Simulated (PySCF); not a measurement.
# C6H12N+: a tour of settings, part 3 of 3

PySCF 2.14.0. Atoms count from 0. Earlier steps stand in the parts before.

## 6. Excited states and response: PW91/6-31++G**

The job: settings as JSON, then the geometry in Å.

```
{"job": {"kind": "uv", "xc": "PW91", "basis": "6-31++G**", "nstates": 1, "ntriplets": 2, "tda": false, "scf": {"level_shift": 2.0, "max_cycle": 86}}, "charge": 1, "multiplicity": 1}
C      3.423103     0.849193    -0.638151
N      2.239068     0.400318    -0.094799
C      1.261494     0.027617     0.387658
C      0.032766    -0.416214     0.893686
C     -1.120363    -0.272573    -0.150597
C     -2.364202    -0.943577     0.417760
C     -1.375995     1.198492    -0.450712
H      3.476719     1.935678    -0.542518
H      3.465397     0.572158    -1.693558
H      4.263147     0.394858    -0.108599
H      0.132273    -1.465665     1.191102
H     -0.220855     0.167792     1.785493
H     -0.821821    -0.787839    -1.068152
H     -3.179768    -0.855622    -0.294706
H     -2.673830    -0.468337     1.345298
H     -2.196107    -2.000987     0.605122
H     -1.669295     1.732518     0.450159
H     -0.496680     1.681143    -0.872004
H     -2.184857     1.290624    -1.169944
```

Method: TDDFT PW91/6-31++G**, vertical, gas phase, core orbitals frozen in the response.

Output:

```text
final grid: 142704 points
cycle   1  E = -289.8694005541  dE =  1.112e+00  |g| = 1.088e+00  |ddm| = 6.848e+00
cycle   2  E = -290.1366658556  dE = -2.673e-01  |g| = 4.524e-01  |ddm| = 2.139e+00
cycle   3  E = -290.1790566571  dE = -4.239e-02  |g| = 3.092e-01  |ddm| = 8.553e-01
cycle   4  E = -290.1999161671  dE = -2.086e-02  |g| = 2.124e-01  |ddm| = 5.390e-01
cycle   5  E = -290.2098418767  dE = -9.926e-03  |g| = 1.558e-01  |ddm| = 4.216e-01
cycle   6  E = -290.2149218057  dE = -5.080e-03  |g| = 1.197e-01  |ddm| = 3.459e-01
cycle   7  E = -290.2177871784  dE = -2.865e-03  |g| = 9.446e-02  |ddm| = 2.672e-01
cycle   8  E = -290.2195103715  dE = -1.723e-03  |g| = 7.571e-02  |ddm| = 1.962e-01
cycle   9  E = -290.2205759972  dE = -1.066e-03  |g| = 6.163e-02  |ddm| = 1.435e-01
cycle  10  E = -290.2212492070  dE = -6.732e-04  |g| = 5.088e-02  |ddm| = 1.032e-01
cycle  11  E = -290.2216927781  dE = -4.436e-04  |g| = 4.218e-02  |ddm| = 7.537e-02
cycle  12  E = -290.2219866185  dE = -2.938e-04  |g| = 3.506e-02  |ddm| = 5.654e-02
cycle  13  E = -290.2221856382  dE = -1.990e-04  |g| = 2.952e-02  |ddm| = 4.459e-02
cycle  14  E = -290.2223192454  dE = -1.336e-04  |g| = 2.522e-02  |ddm| = 3.573e-02
cycle  15  E = -290.2224139288  dE = -9.468e-05  |g| = 2.150e-02  |ddm| = 3.088e-02
cycle  16  E = -290.2224822639  dE = -6.834e-05  |g| = 1.820e-02  |ddm| = 2.630e-02
cycle  17  E = -290.2225300158  dE = -4.775e-05  |g| = 1.557e-02  |ddm| = 2.242e-02
cycle  18  E = -290.2225643930  dE = -3.438e-05  |g| = 1.335e-02  |ddm| = 1.956e-02
cycle  19  E = -290.2225888738  dE = -2.448e-05  |g| = 1.157e-02  |ddm| = 1.684e-02
cycle  20  E = -290.2226067227  dE = -1.785e-05  |g| = 1.004e-02  |ddm| = 1.457e-02
cycle  21  E = -290.2226200004  dE = -1.328e-05  |g| = 8.673e-03  |ddm| = 1.236e-02
cycle  22  E = -290.2226299856  dE = -9.985e-06  |g| = 7.486e-03  |ddm| = 1.096e-02
cycle  23  E = -290.2226371787  dE = -7.193e-06  |g| = 6.542e-03  |ddm| = 8.586e-03
cycle  24  E = -290.2226426415  dE = -5.463e-06  |g| = 5.686e-03  |ddm| = 7.444e-03
cycle  25  E = -290.2226466717  dE = -4.030e-06  |g| = 4.967e-03  |ddm| = 6.312e-03
cycle  26  E = -290.2226497061  dE = -3.034e-06  |g| = 4.339e-03  |ddm| = 5.301e-03
cycle  27  E = -290.2226519784  dE = -2.272e-06  |g| = 3.797e-03  |ddm| = 4.503e-03
cycle  28  E = -290.2226537669  dE = -1.788e-06  |g| = 3.286e-03  |ddm| = 3.743e-03
cycle  29  E = -290.2226550936  dE = -1.327e-06  |g| = 2.886e-03  |ddm| = 3.166e-03
cycle  30  E = -290.2226560913  dE = -9.977e-07  |g| = 2.525e-03  |ddm| = 2.550e-03
cycle  31  E = -290.2226568409  dE = -7.497e-07  |g| = 2.221e-03  |ddm| = 2.310e-03
cycle  32  E = -290.2226574225  dE = -5.815e-07  |g| = 1.947e-03  |ddm| = 1.949e-03
cycle  33  E = -290.2226578682  dE = -4.457e-07  |g| = 1.708e-03  |ddm| = 1.621e-03
cycle  34  E = -290.2226582099  dE = -3.417e-07  |g| = 1.498e-03  |ddm| = 1.372e-03
cycle  35  E = -290.2226584752  dE = -2.653e-07  |g| = 1.315e-03  |ddm| = 1.146e-03
cycle  36  E = -290.2226586755  dE = -2.002e-07  |g| = 1.160e-03  |ddm| = 9.897e-04
cycle  37  E = -290.2226588304  dE = -1.549e-07  |g| = 1.018e-03  |ddm| = 8.589e-04
cycle  38  E = -290.2226589503  dE = -1.199e-07  |g| = 8.993e-04  |ddm| = 7.555e-04
cycle  39  E = -290.2226590432  dE = -9.289e-08  |g| = 7.927e-04  |ddm| = 6.072e-04
cycle  40  E = -290.2226591148  dE = -7.168e-08  |g| = 6.998e-04  |ddm| = 5.334e-04
cycle  41  E = -290.2226591705  dE = -5.571e-08  |g| = 6.173e-04  |ddm| = 4.694e-04
cycle  42  E = -290.2226592140  dE = -4.342e-08  |g| = 5.445e-04  |ddm| = 4.076e-04
cycle  43  E = -290.2226592476  dE = -3.368e-08  |g| = 4.803e-04  |ddm| = 3.595e-04
cycle  44  E = -290.2226592741  dE = -2.643e-08  |g| = 4.229e-04  |ddm| = 3.047e-04
cycle  45  E = -290.2226592945  dE = -2.046e-08  |g| = 3.742e-04  |ddm| = 2.628e-04
cycle  46  E = -290.2226593104  dE = -1.591e-08  |g| = 3.298e-04  |ddm| = 2.271e-04
cycle  47  E = -290.2226593228  dE = -1.240e-08  |g| = 2.918e-04  |ddm| = 2.063e-04
cycle  48  E = -290.2226593325  dE = -9.667e-09  |g| = 2.586e-04  |ddm| = 1.800e-04
cycle  49  E = -290.2226593401  dE = -7.618e-09  |g| = 2.287e-04  |ddm| = 1.598e-04
cycle  50  E = -290.2226593461  dE = -5.948e-09  |g| = 2.025e-04  |ddm| = 1.383e-04
cycle  51  E = -290.2226593508  dE = -4.713e-09  |g| = 1.790e-04  |ddm| = 1.174e-04
cycle  52  E = -290.2226593545  dE = -3.686e-09  |g| = 1.584e-04  |ddm| = 1.071e-04
cycle  53  E = -290.2226593574  dE = -2.891e-09  |g| = 1.400e-04  |ddm| = 9.578e-05
cycle  54  E = -290.2226593596  dE = -2.272e-09  |g| = 1.242e-04  |ddm| = 8.411e-05
cycle  55  E = -290.2226593614  dE = -1.790e-09  |g| = 1.101e-04  |ddm| = 7.293e-05
cycle  56  E = -290.2226593628  dE = -1.415e-09  |g| = 9.705e-05  |ddm| = 6.549e-05
cycle  57  E = -290.2226593639  dE = -1.106e-09  |g| = 8.615e-05  |ddm| = 5.778e-05
cycle  58  E = -290.2226593648  dE = -8.770e-10  |g| = 7.637e-05  |ddm| = 5.205e-05
cycle  59  E = -290.2226593655  dE = -6.901e-10  |g| = 6.784e-05  |ddm| = 4.704e-05
cycle  60  E = -290.2226593661  dE = -5.466e-10  |g| = 6.024e-05  |ddm| = 4.068e-05
cycle  61  E = -290.2226593665  dE = -4.325e-10  |g| = 5.355e-05  |ddm| = 3.614e-05
cycle  62  E = -290.2226593668  dE = -3.447e-10  |g| = 4.748e-05  |ddm| = 3.277e-05
cycle  63  E = -290.2226593671  dE = -2.711e-10  |g| = 4.206e-05  |ddm| = 2.990e-05
cycle  64  E = -290.2226593673  dE = -2.173e-10  |g| = 3.736e-05  |ddm| = 2.586e-05
cycle  65  E = -290.2226593675  dE = -1.718e-10  |g| = 3.306e-05  |ddm| = 2.332e-05
cycle  66  E = -290.2226593676  dE = -1.364e-10  |g| = 2.936e-05  |ddm| = 2.054e-05
level shift removed, Fock matrix diagonalised once more
converged SCF energy = -290.2226593676

Static polarisability (au): isotropic 77.366, principal 57.701 63.855 110.543

Singlet excitations
state   eV       nm        f      main configurations
  1   5.5038    225.3   0.00056   H->L 0.99

Triplet excitations (Tamm-Dancoff, eV): 5.4331 5.4384
```

Run time: 2.2 min. Hardware: 1 thread of Arm Neoverse V2, shared host; peak memory 0.64 GiB.

Despite a large level shift, the SCF converged in 66 cycles.

The orbitals next to the gap, with their largest atomic shares:

| orbital | eV | atoms |
| --- | --- | --- |
| HOMO−3 | -13.05 | C6 28 %, C5 27 %, H18 13 % |
| HOMO−2 | -12.45 | C5 19 %, C4 17 %, C6 16 % |
| HOMO−1 | -12.23 | C5 21 %, C4 20 %, C6 18 % |
| HOMO | -12.18 | C4 21 %, C5 20 %, C6 20 % |
| LUMO | -6.70 | C2 44 %, N1 30 %, C4 8 % |
| LUMO+1 | -6.64 | C2 47 %, N1 31 %, H11 5 % |
| LUMO+2 | -4.74 | C0 15 %, C3 11 %, C2 11 % |

Ground-state properties from the same run:

| property | computed |
| --- | --- |
| polarisability (Å³) | 11.46 |
| HOMO–LUMO gap (eV) | 5.48 |
| −ε(HOMO) (eV) | 12.18 |

## 7. Comparing the runs: spin-spin couplings

Couplings (Hz), each a mean over the pairs like the one named, with basis size and wall time:

| run | C3–H10 | C0–H7 | C4–H12 | C5–H13 | C2–C3 | N1–C2 | C4–C5 | functions | time |
| --- | --- | --- | --- | --- | --- | --- | --- | --- | --- |
| CAM-B3LYP/6-31G* | 161.8 | 157.8 | 155.4 | 142.6 | 83.7 | -52.7 | 47.1 | 122 | 30 s |
| CAM-B3LYP/cc-pVDZ | 151.1 | 142.5 | 142.3 | 132.8 | 87.8 | -49.9 | 48.1 | 158 | 42 s |

## 8. Summary of results

This closing draws on all 3 parts.

```
                                                               quantity                                            value
                       largest coupling of the table (CAM-B3LYP/6-31G*)  1J(C,H) C3–H10, 161.8 Hz (mean over like pairs)
13C shifts against TMS (WP04/pcSseg-1, means over atoms taken as alike)                120.3, 43.0, 27.8, 25.8, 23.2 ppm
 1H shifts against TMS (WP04/pcSseg-1, means over atoms taken as alike)                       4.10, 3.05, 2.50, 1.49 ppm
                                 15N shifts against NH3 (WP04/pcSseg-1)                                        156.5 ppm
                                        lowest singlet (PW91/6-31++G**)                      5.50 eV (225 nm), f = 0.001
                                                         lowest triplet                                          5.43 eV
                               range of J(C3,H10), mean over like pairs                                151.1 to 161.8 Hz
                                          property runs in this session  5, of which 1 failed and 0 gave unsound results
```

**Reading.** Single values in the summary come from the first sound run of each kind (CAM-B3LYP/6-31G*; PW91/6-31++G**; WP04/pcSseg-1), which need not be the best level. Of the pairs tabulated at CAM-B3LYP/6-31G*, C3–H10 (mean over like pairs) couples most strongly (161.8 Hz; Fermi contact 160.3 Hz). Couplings across rotatable bonds belong to this one conformer; where others are populated, the observed values are averages, and the simulated multiplets take (2 J gauche + J anti)/3 across rotating chain bonds. The most deshielded hydrogen is H7, H8, H9 (mean) (hydrogen on a methyl carbon bonded to N), at 4.10 ppm: its carbon carries N, an electronegative neighbour. The lowest singlet, at 5.50 eV, is HOMO→LUMO 0.99 and is dark. The lowest triplet lies 0.07 eV below the lowest singlet (triplets in Tamm-Dancoff, singlets in full TDDFT). The lowest singlet moves an electron between orbitals on different atoms, a charge-transfer state, which PW91 without long-range exact exchange places too low; its energy and rank are unsure. The coupling C3–H10, as a mean over pairs of its kind, runs from 151.1 Hz (CAM-B3LYP/cc-pVDZ) to 161.8 Hz (CAM-B3LYP/6-31G*). Couplings from bases without tight functions are rough.
